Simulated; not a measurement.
# ZrO2: the cost of one run

Computed with an electronic-structure code (DFT PBE, scalar-relativistic, plane waves, PAW, unless a step's input says otherwise).

### Step 1. Starting point

The structure is tetragonal, space group P4_2/mmc (No. 131). The conventional cell has a = 6.565 Å, b = 6.565 Å, c = 11.543 Å, α = 90.00°, β = 90.00°, γ = 90.00°. Zr (site symmetry mmm) is surrounded by 4 O at 2.49 Å. Around Zr (site symmetry -4m2) lie 4 O at 1.90 Å. O (site symmetry m) has 2 Zr at 1.90 to 2.49 Å as nearest neighbours.

Coordinates:

```
CELL_PARAMETERS angstrom
6.56468 0.00000 0.00000
0.00000 6.56468 0.00000
0.00000 0.00000 11.54253
ATOMIC_POSITIONS crystal
Zr 0.50000 0.00000 0.00000
Zr 0.00000 0.50000 0.50000
Zr 0.00000 0.00000 0.25000
Zr 0.00000 0.00000 0.75000
O 0.23540 0.00000 0.15416
O 0.76460 0.00000 0.15416
O 0.23540 0.00000 0.84584
O 0.76460 0.00000 0.84584
O 0.00000 0.23540 0.34584
O 0.00000 0.76460 0.34584
O 0.00000 0.23540 0.65416
O 0.00000 0.76460 0.65416
```

Recipe of the guess: 4-connected net, bridging atoms on its edges, bridges bent (P4_2/mmc, No. 131). Its size is a rough estimate.

### Step 2. The guess as it stands, on a coarse mesh

File input.yaml:

```yaml
crystal:
  lattice:
    - [6.5646809, 0.0, 0.0]
    - [0.0, 6.5646809, 0.0]
    - [0.0, 0.0, 11.54253491]
  atoms:
    - { symbol: Zr, position: [0.5, 0.0, 0.0] }
    - { symbol: Zr, position: [0.0, 0.5, 0.5] }
    - { symbol: Zr, position: [0.0, 0.0, 0.25] }
    - { symbol: Zr, position: [0.0, 0.0, 0.75] }
    - { symbol: O, position: [0.23539654, 0.0, 0.15416299] }
    - { symbol: O, position: [0.76460346, 0.0, 0.15416299] }
    - { symbol: O, position: [0.23539654, 0.0, 0.84583701] }
    - { symbol: O, position: [0.76460346, 0.0, 0.84583701] }
    - { symbol: O, position: [0.0, 0.23539654, 0.34583701] }
    - { symbol: O, position: [0.0, 0.76460346, 0.34583701] }
    - { symbol: O, position: [0.0, 0.23539654, 0.65416299] }
    - { symbol: O, position: [0.0, 0.76460346, 0.65416299] }
basis:
  ecutwfc: 420
kpoints:
  mp_grid: { grid: [4, 4, 2] }
hamiltonian:
  xc: pbe
scf:
  occupations: { method: gaussian, width: 0.1 }
  lower_state_search: "off"
output:
  forces: true
  stress: true
  eigenvalues: true
```

Command:

```
$ dft run input.yaml --threads 1 --pin off --max-ram 2560MiB --backend cpu --events-out ev --progress --plain --runs-dir out
```

Q: Estimate wall time and peak memory on 1 thread of Arm Neoverse V2, shared host.

About 18 s, with a peak of 0.73 GiB.
